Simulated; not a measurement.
**NaCl: a line through a two-coordinate scan**

Computed with an electronic-structure code (DFT LDA, scalar-relativistic, plane waves, PAW, unless a step's input says otherwise).

## (1) The structure to begin with

The structure is cubic, space group Pm-3m (No. 221). Conventional cell: a = 3.370 Å, b = 3.370 Å, c = 3.370 Å, α = 90.00°, β = 90.00°, γ = 90.00°. Around Na (site symmetry m-3m) lie 8 Cl at 2.92 Å. Cl (site symmetry m-3m) is surrounded by 8 Na at 2.92 Å.

Coordinates:

```
Na Cl
1.0
     3.36971    0.00000    0.00000
     0.00000    3.36971    0.00000
     0.00000    0.00000    3.36971
Na Cl
1 1
Direct
  0.00000 0.00000 0.00000
  0.50000 0.50000 0.50000
```

It goes back to a database entry, which need not be the stable form.

It is the result of an earlier relaxation at this level (volume 19.13 Å³/atom; gap on the mesh: 4.00 eV).

## (2) Plan of the line

The energy is mapped over volume and the cell's shape.

- volume per atom: 11 values from 16.84 to 21.43 Å³
- c/a of the conventional cell: 11 values from 0.923 to 1.083

Nothing else is relaxed (symmetry fixes all fractional coordinates). Energies count from the relaxed crystal. Points are written as (first, second).

## (3) Point (17.75 Å³, 0.923)

Contents of input.yaml:

```yaml
crystal:
  lattice:
    - [3.3757854479, 0.0, 0.0]
    - [0.0, 3.3757854479, 0.0]
    - [0.0, 0.0, 3.1158499684]
  atoms:
    - { symbol: Na, position: [0.0, 0.0, 0.0] }
    - { symbol: Cl, position: [0.5, 0.5, 0.5] }
basis:
  ecutwfc: 340.0
kpoints:
  mp_grid: { grid: [8, 8, 8] }
hamiltonian:
  xc: lda
scf:
  occupations: { method: gaussian, width: 0.05 }
output:
  forces: true
  stress: true
  eigenvalues: true
```

On the command line:

```
$ dft run input.yaml --threads 1 --pin off --max-ram 2048MiB --backend cpu --events-out ev --progress --plain --runs-dir out
```

Q: Estimate wall time and peak memory on 1 thread of Arm Neoverse V2, shared host.

About 1.1 s, with a peak of 0.27 GiB.
